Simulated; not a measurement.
Debugging a test of scalar relativity of HSZn, SMILES [SH][Zn] (the DFT code, driven from Python).

The script, `run_x2c.py`:
```python
import dft
import numpy as np

hszn = (
    dft.Crystal.molecule()
    .atom('S', (-0.351, 0.3583, -0.1616))
    .atom('Zn', (1.4029, 0.3385, 0.8073))
    .atom('H', (-1.0629, -0.7616, -0.659))
)

calculation = hszn.calculation()
calculation = calculation.functional('b3lyp')
calculation = calculation.spin('collinear', total=1)
calculation = calculation.stress()
calculation = calculation.forces()
sets = {'none': 'cc-pVTZ', 'scalar': 'cc-pVTZ-DK'}
found = {kind: calculation.basis(gaussian=basis).pseudopotentials(relativity=kind).run(threads=1).report for kind, basis in sets.items()}
for kind, each in found.items():
    dipole = 4.803205 * np.linalg.norm(each['charge_distribution']['dipole_moment_e_ang'])
    print(f'{kind:7s} E = {each["free_energy_ev"]:.4f} eV  dipole {dipole:.3f} D  largest force component {np.abs(each["forces_ev_ang"]).max():.4f} eV/A')
print(f'relativity lowers the total energy by {found["none"]["free_energy_ev"] - found["scalar"]["free_energy_ev"]:.3f} eV')
```

```console
$ python run_x2c.py
Traceback (most recent call last):
  File "run_x2c.py", line 17, in <module>
    found = {kind: calculation.basis(gaussian=basis).pseudopotentials(relativity=kind).run(threads=1).report for kind, basis in sets.items()}
                   ~~~~~~~~~~~~~~~~~~~~~~~~~~~~~~~~~~~~~~~~~~~~~~~~~~~~~~~~~~~~~~~~~~~~~~~^^^^^^^^^^^
  ...
dft.RefusalError: invalid value for `basis.gaussian`: such a run doesn't read output.stress; remove what it names
```
(Library frames cut from the traceback.)

Find the fault and give the corrected script.

The fault: a molecule has no stress. Mended:

```diff
--- before
+++ after
@@ -13,3 +13,2 @@
 calculation = calculation.spin('collinear', total=1)
-calculation = calculation.stress()
 calculation = calculation.forces()
```

With that change:

Output of `python run_x2c.py`:
```text
none    E = -59274.3057 eV  dipole 1.261 D  largest force component 4.3445 eV/A
scalar  E = -59752.7671 eV  dipole 1.218 D  largest force component 4.1653 eV/A
relativity lowers the total energy by 478.461 eV
```

Caveats:
- Total energies depend on the basis set; only differences at equal settings carry meaning.
- The geometry is a force-field or estimated start, not a minimum of this method. The basis set changes with the Hamiltonian (a set recontracted for scalar relativity), and most of the change in the total lies in the cores.
- The run takes the species as open-shell (spin multiplicity 2), which needn't be its ground state.
- b3lyp holds the VWN-RPA fit, as in Gaussian; the form of ORCA and Turbomole is b3lyp5.
- The whole script took 21 s on 1 thread of Arm Neoverse N1, on a shared host, peak memory 0.36 GiB.
